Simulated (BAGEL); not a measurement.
# CH6BNO2 (SMILES OBNCO), step by step

Aim: the energy (HF/def2-SV(P)), then the energy (NEVPT2(2,2)/def2-SV(P)), then the energy (CASPT2(2,2)/def2-SV(P)) of CH6BNO2. 

The results are computed with BAGEL 1.2.2.

2 further runs of the same task are left out: 2 set aside as unsound or not needed.

### 1 The molecule

CH6BNO2 has 11 atoms, charge 0, and is taken as a singlet. SMILES: `OBNCO`. The O1–B2 distance was set to 1.839 Å, away from the relaxed value.

Bond lengths: B2–N3 1.416 Å, N3–C4 1.423 Å, C4–O5 1.424 Å, O1–H6 0.965 Å, B2–H7 1.197 Å, N3–H8 1.004 Å, C4–H9 1.100 Å, C4–H10 1.096 Å, O5–H11 0.962 Å. Some angles: B2–N3–C4 124.5°, N3–C4–O5 109.1°, B2–N3–H8 119.6°, C4–N3–H8 115.8°, N3–B2–H7 119.3°, N3–C4–H9 110.6°, N3–C4–H10 109.5°, O5–C4–H9 108.7°, O5–C4–H10 110.7°, C4–O5–H11 108.4°. A long bond or contact: O1–B2 1.839 Å.

### 2 A single-point energy at HF/def2-SV(P) (density fitting with svp-jkfit) (run 1)

File input.json:

```json
{ "bagel": [

{
  "title": "molecule",
  "basis": "def2-sv_p_.json",
  "df_basis": "svp-jkfit",
  "angstrom": true,
  "geometry": [
    { "atom": "O", "xyz": [      -0.440300,       2.249127,       0.248672 ] },
    { "atom": "B", "xyz": [      -0.151000,       0.776300,       1.310700 ] },
    { "atom": "N", "xyz": [       0.041300,      -0.514500,       0.761600 ] },
    { "atom": "C", "xyz": [      -0.074500,      -0.827100,      -0.621300 ] },
    { "atom": "O", "xyz": [       0.833500,      -0.016400,      -1.360600 ] },
    { "atom": "H", "xyz": [      -0.220900,       2.066527,      -0.672628 ] },
    { "atom": "H", "xyz": [      -0.135500,       0.915900,       2.499600 ] },
    { "atom": "H", "xyz": [       0.344000,      -1.265700,       1.354800 ] },
    { "atom": "H", "xyz": [      -1.095800,      -0.629000,      -0.978300 ] },
    { "atom": "H", "xyz": [       0.142100,      -1.890000,      -0.774600 ] },
    { "atom": "H", "xyz": [       0.672700,      -0.158500,      -2.298200 ] }
  ]
},

{
  "title": "hf"
},

{
  "title": "print",
  "file": "orbitals.molden",
  "orbitals": true
}

]}
```

The basis set def2-SV(P) is read from a file made from the Basis Set Exchange's data (not shown).

Launch:

```
$ BAGEL_NUM_THREADS=1 BAGEL input.json > input.out
```

Log:

```text
* using 1 threads per process

  ===============================================================
  ===============================================================

  *** Geometry ***

  { "atom" : "O", "xyz" : [     -0.832046,      4.250234,      0.469922 ] },
  { "atom" : "B", "xyz" : [     -0.285349,      1.466994,      2.476864 ] },
  { "atom" : "N", "xyz" : [      0.078046,     -0.972264,      1.439215 ] },
[... 7 lines of this table left out ...]
  { "atom" : "H", "xyz" : [      1.271219,     -0.299522,     -4.342969 ] },

  Number of auxiliary basis functions:      489

  Since a DF basis is specified, we compute 2- and 3-index integrals:
    o Being stored without compression. Storage requirement is 0.026 GB

  Number of basis functions:       82
  Number of electrons      :       40

    * METHOD: MOLECULE                             0.27

  *** RHF ***

  === Nuclear Repulsion ===
   168.8546089321

      * DIIS with orbital gradients will be used.

  === RHF iteration (def2-sv_p_.json) ===
      0       -269.62480224          0.02424297           0.06
      1       -269.83980375          0.01629625           0.06
      2       -269.97041295          0.00229067           0.06
[... 12 lines of this table left out ...]
     15       -269.97418187          0.00000001           0.08
    * SCF iteration converged.

    * Permanent dipole moment:
           (    0.039477,     2.046724,     0.573811) a.u.

    * METHOD: HF                                   1.28

    * METHOD: PRINT                                0.01

  ===============================================================
```

Wall time 2.2 s (1 thread of Intel Xeon 6975P-C (Granite Rapids), shared host); peak memory 0.14 GiB.

### 3 A single-point energy at NEVPT2(2,2)/def2-SV(P) (density fitting with svp-jkfit) (run 2)

File nevpt2.json:

```json
{ "bagel" : [

{
  "title" : "molecule",
  "basis" : "def2-sv_p_.json",
  "df_basis" : "svp-jkfit",
  "angstrom" : true,
  "geometry" : [
    { "atom" : "O", "xyz" : [   -0.440300,    2.249127,    0.248672 ] },
    { "atom" : "B", "xyz" : [   -0.151000,    0.776300,    1.310700 ] },
    { "atom" : "N", "xyz" : [    0.041300,   -0.514500,    0.761600 ] },
    { "atom" : "C", "xyz" : [   -0.074500,   -0.827100,   -0.621300 ] },
    { "atom" : "O", "xyz" : [    0.833500,   -0.016400,   -1.360600 ] },
    { "atom" : "H", "xyz" : [   -0.220900,    2.066527,   -0.672628 ] },
    { "atom" : "H", "xyz" : [   -0.135500,    0.915900,    2.499600 ] },
    { "atom" : "H", "xyz" : [    0.344000,   -1.265700,    1.354800 ] },
    { "atom" : "H", "xyz" : [   -1.095800,   -0.629000,   -0.978300 ] },
    { "atom" : "H", "xyz" : [    0.142100,   -1.890000,   -0.774600 ] },
    { "atom" : "H", "xyz" : [    0.672700,   -0.158500,   -2.298200 ] }
  ]
},
{
  "title" : "hf"
},
{
  "title" : "casscf",
  "nstate" : 1,
  "nact" : 2,
  "nclosed" : 19,
  "active" : [19, 24],
  "maxiter" : 200,
  "natocc" : true
},
{
  "title" : "nevpt2",
  "nstate" : 1,
  "nact" : 2,
  "nclosed" : 19,
  "active" : [19, 24],
  "maxiter" : 200,
  "natocc" : true,
  "ncore" : 5
},
{
  "title" : "print",
  "file" : "orbitals.molden",
  "orbitals" : true
}

]}
```

The basis set def2-SV(P) is read from a file made from the Basis Set Exchange's data (not shown).

Launch:

```
$ BAGEL_NUM_THREADS=1 BAGEL nevpt2.json > nevpt2.out
```

Log:

```text
* using 1 threads per process

  ===============================================================
  ===============================================================

  *** Geometry ***

  { "atom" : "O", "xyz" : [     -0.832046,      4.250234,      0.469922 ] },
  { "atom" : "B", "xyz" : [     -0.285349,      1.466994,      2.476864 ] },
  { "atom" : "N", "xyz" : [      0.078046,     -0.972264,      1.439215 ] },
[... 7 lines of this table left out ...]
  { "atom" : "H", "xyz" : [      1.271219,     -0.299522,     -4.342969 ] },

[... 23 lines left out ...]
    * SCF iteration converged.
[... 1 line left out ...]
    * Permanent dipole moment:
[... 27 lines left out ...]
    * Second-order optimization converged. *
[... 9 lines left out ...]
     * ci vector, state   0, <S^2> = 0.0000
[... 3 lines left out ...]
    * METHOD: CASSCF                               8.45

    * freezing 5 orbitals

  === DF-NEVPT2 calculation ===

    * 3-index integral transformation done
    * assembly done

      NEVPT2 correlation energy:   -0.7022963496      0.27

          (+0)     -0.6051279857
          (+0)'    -0.0437942607
          (+1)     -0.0098015226
          (+1)'    -0.0000000000
          (+2)     -0.0005406504
          (-1)     -0.0384856669
          (-1)'     0.0000000000
          (-2)     -0.0045462632

      NEVPT2 total energy:       -270.7046267652

    * METHOD: NEVPT2                               0.42

    * METHOD: PRINT                                0.01

  ===============================================================
```

It took 11 s on 1 thread of Intel Xeon 6975P-C (Granite Rapids), shared host; peak memory 0.14 GiB.

### 4 The energy at CASPT2(2,2)/def2-SV(P) (density fitting with svp-jkfit) (run 3)

File caspt2.json:

```json
{ "bagel": [

{
  "title": "molecule",
  "basis": "def2-sv_p_.json",
  "df_basis": "svp-jkfit",
  "angstrom": "true",
  "geometry": [
    { "atom": "O", "xyz": [      -0.440300,       2.249127,       0.248672 ] },
    { "atom": "B", "xyz": [      -0.151000,       0.776300,       1.310700 ] },
    { "atom": "N", "xyz": [       0.041300,      -0.514500,       0.761600 ] },
    { "atom": "C", "xyz": [      -0.074500,      -0.827100,      -0.621300 ] },
    { "atom": "O", "xyz": [       0.833500,      -0.016400,      -1.360600 ] },
    { "atom": "H", "xyz": [      -0.220900,       2.066527,      -0.672628 ] },
    { "atom": "H", "xyz": [      -0.135500,       0.915900,       2.499600 ] },
    { "atom": "H", "xyz": [       0.344000,      -1.265700,       1.354800 ] },
    { "atom": "H", "xyz": [      -1.095800,      -0.629000,      -0.978300 ] },
    { "atom": "H", "xyz": [       0.142100,      -1.890000,      -0.774600 ] },
    { "atom": "H", "xyz": [       0.672700,      -0.158500,      -2.298200 ] }
  ]
},

{ "title": "hf" },

{ "title": "casscf", "nstate": 1, "nact": 2, "nclosed": 19, "active": [19, 24], "maxiter": 200, "natocc": "true" },

{ "title": "print", "file": "orbitals.molden", "orbitals": "true" },

{ "title": "smith", "method": "caspt2", "ms": "true", "xms": "true", "sssr": "true", "shift": 0.2, "shift_imag": "true", "ncore": 5 }

]}
```

The basis set def2-SV(P) is read from a file made from the Basis Set Exchange's data (not shown).

Launch:

```
$ BAGEL_NUM_THREADS=1 BAGEL caspt2.json > caspt2.out
```

Log:

```text
* using 1 threads per process

  ===============================================================
  ===============================================================

  *** Geometry ***

  { "atom" : "O", "xyz" : [     -0.832046,      4.250234,      0.469922 ] },
  { "atom" : "B", "xyz" : [     -0.285349,      1.466994,      2.476864 ] },
  { "atom" : "N", "xyz" : [      0.078046,     -0.972264,      1.439215 ] },
[... 7 lines of this table left out ...]
  { "atom" : "H", "xyz" : [      1.271219,     -0.299522,     -4.342969 ] },

[... 25 lines left out ...]
    * Permanent dipole moment:
[... 37 lines left out ...]
     * ci vector, state   0, <S^2> = 0.0000
[... 21 lines left out ...]
       #      aibj      arbs      arbi      airj      risj      airs      arst      rist         Etot      error   time
[... 9 lines left out ...]
      ------------------------------------------------------------------------------------------------------------------

    * CASPT2 energy : state  0     -270.7040291291
        w/o shift correction       -270.7012532535
        reference weight              0.8305529849

    * METHOD: SMITH                                1.39

  ===============================================================
```

Run time: 11 s. Hardware: 1 thread of Intel Xeon 6975P-C (Granite Rapids), shared host; peak memory 0.23 GiB.

### 5 Outcome

| quantity | value |
| --- | --- |
| run 1, HF/def2-SV(P): total energy | -269.97418 Eh |
| run 1, HF/def2-SV(P): dipole moment | 5.40 D |
| run 1, HF/def2-SV(P): HOMO energy | -11.48 eV |
| run 1, HF/def2-SV(P): LUMO energy | 3.65 eV |
| run 1, HF/def2-SV(P): HOMO–LUMO gap | 15.13 eV |
| run 2, NEVPT2(2,2)/def2-SV(P): total energy | -270.70463 Eh |
| run 3, CASPT2(2,2)/def2-SV(P): total energy | -270.70403 Eh |
